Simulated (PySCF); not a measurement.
# Solver options tried on PmS (quartet)

The same problem is solved with other solver options, one edit a run.

The runs use PySCF 2.14.0; method and basis as typed in the scripts.

5 further runs of the same task are left out: 5 that didn't finish.

**1. Where the work starts**

PmS (quartet): 2 atoms, charge 0, spin multiplicity 4.

Bond lengths: Pm1–S2 2.904 Å.

**2. The base run**

input.py

```python
from pyscf import gto, scf

mol = gto.M(
    atom='Pm 0 0 0; S 0 0 2.904',
    basis='jorge-dzp',
    charge=0,
    spin=3,
    verbose=4,
)
mf = scf.ROHF(mol)
mf.level_shift = 0.3
mf = mf.newton()
mf.kernel()
mf.dip_moment()
print('orbital energies (hartree):', mf.mo_energy[..., max(0, mol.nelec[1]-3):mol.nelec[0]+3].round(4))
```

Started as:

```bash
OMP_NUM_THREADS=1 python input.py
```

The log of this run is left out.

In short: E(SCF) = -10036.459344 Eh, 7 macro-iterations, μ = 16.23 D.

No relativity is included for the heavy element. The bond length is a typed value, not an optimised one. No search for the lowest state was made; open d or f shells can end in a higher solution. The quartet is typed in the script; nothing here shows that it is the ground state.

**3. Convergence threshold 1e-07 hartree**

Run 1 changes convergence threshold: default → 1e-07 hartree.

input.py: that of step 2 with these lines changed.

```diff
@@ -10,2 +10,3 @@
 mf = scf.ROHF(mol)
+mf.conv_tol = 1e-07
 mf.level_shift = 0.3
```

Started as:

```bash
OMP_NUM_THREADS=1 python input.py
```

The program printed:

```text
PySCF version 2.14.0

[INPUT] verbose = 4
[INPUT] num. atoms = 2
[INPUT] num. electrons = 77
[INPUT] charge = 0
[INPUT] spin (= nelec alpha-beta = 2S) = 3
[INPUT] symmetry False subgroup None
[INPUT] Mole.unit = angstrom
[INPUT] Symbol           X                Y                Z      unit          X                Y                Z       unit  Magmom
[INPUT]  1 Pm     0.000000000000   0.000000000000   0.000000000000 AA    0.000000000000   0.000000000000   0.000000000000 Bohr   0.0
[INPUT]  2 S      0.000000000000   0.000000000000   2.904000000000 AA    0.000000000000   0.000000000000   5.487764665737 Bohr   0.0

nuclear repulsion = 177.850192099835
number of shells = 33
number of NR pGTOs = 200
number of NR cGTOs = 95
basis = jorge-dzp
ecp = {}

******** <class 'pyscf.soscf.newton_ah.SecondOrderROHF'> ********
method = SecondOrderROHF
initial guess = minao
damping factor = 0
level_shift factor = 0.3
DIIS = <class 'pyscf.scf.diis.CDIIS'>
diis_start_cycle = 1
diis_space = 8
diis_damp = 0
SCF conv_tol = 1e-07
SCF conv_tol_grad = None
SCF max_cycles = 50
direct_scf = True
direct_scf_tol = 1e-13
num. doubly occ = 37  num. singly occ = 3
******** <class 'pyscf.scf.rohf.ROHF'> Newton solver flags ********
SCF tol = 1e-07
conv_tol_grad = None
max. SCF cycles = 50
direct_scf = True
direct_scf_tol = 1e-13
max_cycle_inner = 12
max_stepsize = 0.05
ah_start_tol = 1e+09
ah_level_shift = 0
ah_conv_tol = 1e-12
ah_lindep = 1e-14
ah_start_cycle = 1
ah_max_cycle = 40
ah_grad_trust_region = 2.5
kf_interval = 4
kf_trust_region = 5
canonicalization = True
Set conv_tol_grad to 0.000316228

WARN: HOMO -0.118792652214835 >= LUMO -0.118792652213755

Initial guess E= -10034.8651659152  |g|= 2.00874
macro= 0  E= -10035.2101772684  delta_E= -0.345011  |g|= 2.00874  1 KF 5 JK
macro= 1  E= -10035.647715816  delta_E= -0.437539  |g|= 4.89888  2 KF 14 JK
macro= 2  E= -10036.1792143265  delta_E= -0.531499  |g|= 2.95835  2 KF 14 JK
macro= 3  E= -10036.3594003257  delta_E= -0.180186  |g|= 1.11795  2 KF 14 JK
macro= 4  E= -10036.4574792822  delta_E= -0.098079  |g|= 0.384255  3 KF 16 JK
macro= 5  E= -10036.4593443429  delta_E= -0.00186506  |g|= 0.00110803  3 KF 13 JK
macro= 6  E= -10036.459344343  delta_E= -1.16415e-10  |g|= 5.75467e-05  1 KF 2 JK
Canonicalize SCF orbitals
macro X = 7  E=-10036.459344343  |g|= 5.75467e-05  total 15 KF 86 JK
converged SCF energy = -10036.459344343
Dipole moment(X, Y, Z, Debye):  0.00000, -0.00000, -16.22595
orbital energies (hartree): [-0.2126 -0.2126 -0.2007 -0.1421 -0.1005 -0.1005 -0.0125  0.1039  0.3441]
```

Run time: 14 s. Hardware: 1 thread of Arm Neoverse N1, shared host; peak memory 0.21 GiB.

Result: E(SCF) = -10036.459344 Eh (no change), 7 macro-iterations, μ = 16.23 D.

**4. Level shift 0.1 hartree**

Run 2 changes level shift: 0.3 hartree → 0.1 hartree.

input.py: that of step 2 with these lines changed.

```diff
@@ -10,3 +10,3 @@
 mf = scf.ROHF(mol)
-mf.level_shift = 0.3
+mf.level_shift = 0.1
 mf = mf.newton()
```

Started as:

```bash
OMP_NUM_THREADS=1 python input.py
```

The program printed:

```text
[... 24 set-up lines left out, the same as in an earlier log ...]
level_shift factor = 0.1
[... 4 set-up lines left out, the same as in an earlier log ...]
SCF conv_tol = 1e-09
[... 6 set-up lines left out, the same as in an earlier log ...]
SCF tol = 1e-09
[... 16 set-up lines left out, the same as in an earlier log ...]
Set conv_tol_grad to 3.16228e-05
[... 4 set-up lines left out, the same as in an earlier log ...]
macro= 0  E= -10035.2101772684  delta_E= -0.345011  |g|= 2.00874  1 KF 5 JK
macro= 1  E= -10035.647715816  delta_E= -0.437539  |g|= 4.89888  2 KF 14 JK
macro= 2  E= -10036.1792143265  delta_E= -0.531499  |g|= 2.95835  2 KF 14 JK
macro= 3  E= -10036.3594003257  delta_E= -0.180186  |g|= 1.11795  2 KF 14 JK
macro= 4  E= -10036.4574792822  delta_E= -0.098079  |g|= 0.384255  3 KF 16 JK
macro= 5  E= -10036.4593443439  delta_E= -0.00186506  |g|= 5.75467e-05  4 KF 16 JK
macro= 6  E= -10036.4593443438  delta_E= 3.27418e-11  |g|= 8.79912e-06  1 KF 2 JK
Canonicalize SCF orbitals
macro X = 7  E=-10036.4593443438  |g|= 8.79912e-06  total 16 KF 89 JK
converged SCF energy = -10036.4593443438
Dipole moment(X, Y, Z, Debye):  0.00000, -0.00000, -16.22694
orbital energies (hartree): [-0.2126 -0.2126 -0.2007 -0.1421 -0.1005 -0.1005 -0.0125  0.1039  0.3441]
```

Wall time 14 s (1 thread of Arm Neoverse N1, shared host).

Result: E(SCF) = -10036.459344 Eh (no change), 7 macro-iterations, μ = 16.23 D.

**5. Convergence threshold 1e-11 hartree**

Run 3 changes convergence threshold: default → 1e-11 hartree.

input.py: that of step 2 with these lines changed.

```diff
@@ -10,2 +10,3 @@
 mf = scf.ROHF(mol)
+mf.conv_tol = 1e-11
 mf.level_shift = 0.3
```

Started as:

```bash
OMP_NUM_THREADS=1 python input.py
```

The program printed:

```text
[... 29 set-up lines left out, the same as in an earlier log ...]
SCF conv_tol = 1e-11
[... 6 set-up lines left out, the same as in an earlier log ...]
SCF tol = 1e-11
[... 16 set-up lines left out, the same as in an earlier log ...]
Set conv_tol_grad to 3.16228e-06
[... 4 set-up lines left out, the same as in an earlier log ...]
macro= 0  E= -10035.2101772684  delta_E= -0.345011  |g|= 2.00874  1 KF 5 JK
macro= 1  E= -10035.647715816  delta_E= -0.437539  |g|= 4.89888  2 KF 14 JK
macro= 2  E= -10036.1792143265  delta_E= -0.531499  |g|= 2.95835  2 KF 14 JK
macro= 3  E= -10036.3594003257  delta_E= -0.180186  |g|= 1.11795  2 KF 14 JK
macro= 4  E= -10036.4574792822  delta_E= -0.098079  |g|= 0.384255  3 KF 16 JK
macro= 5  E= -10036.4593443439  delta_E= -0.00186506  |g|= 1.92943e-06  5 KF 19 JK
macro= 6  E= -10036.4593443439  delta_E= 3.81988e-11  |g|= 6.97648e-07  1 KF 2 JK
macro= 7  E= -10036.4593443438  delta_E= 1.45519e-11  |g|= 7.24249e-07  1 KF 2 JK
macro= 8  E= -10036.4593443438  delta_E= 0  |g|= 7.2424e-07  1 KF 2 JK
Canonicalize SCF orbitals
macro X = 9  E=-10036.4593443438  |g|= 7.2424e-07  total 19 KF 98 JK
converged SCF energy = -10036.4593443438
Dipole moment(X, Y, Z, Debye):  0.00000, -0.00000, -16.22701
orbital energies (hartree): [-0.2126 -0.2126 -0.2007 -0.1421 -0.1005 -0.1005 -0.0125  0.1039  0.3441]
```

Run time: 15 s. Hardware: 1 thread of Arm Neoverse N1, shared host.

Result: E(SCF) = -10036.459344 Eh (no change), 9 macro-iterations, μ = 16.23 D.

**6. Side by side**

```csv
run,E(SCF) (hartree),from base (eV),cycles,SCF dipole (D)
base,-10036.459344,0,7 macro,16.23
convergence threshold 1e-07 hartree,-10036.459344,0.0000,7 macro,16.23
level shift 0.1 hartree,-10036.459344,0.0000,7 macro,16.23
convergence threshold 1e-11 hartree,-10036.459344,0.0000,9 macro,16.23
```

Wall time on 1 thread of Arm Neoverse N1, shared host, start-up included: base 14 s; convergence threshold 1e-07 hartree 14 s; level shift 0.1 hartree 14 s; convergence threshold 1e-11 hartree 15 s.

Distance from each run's final energy (log10 hartree) by cycle:

```csv
run,cycle 1,cycle 2,cycle 3,cycle 5,cycle 8,cycle 12
base,0.1,-0.1,-0.6,-2.7,done,done
convergence threshold 1e-07 hartree,0.1,-0.1,-0.6,-2.7,done,done
level shift 0.1 hartree,0.1,-0.1,-0.6,-2.7,done,done
convergence threshold 1e-11 hartree,0.1,-0.1,-0.6,-2.7,< -11,done
```

With convergence threshold 1e-07 hartree or level shift 0.1 hartree or convergence threshold 1e-11 hartree the SCF ends at the base energy. The cycles with level shift 0.1 hartree repeat those of the base digit for digit, so the setting never acted.
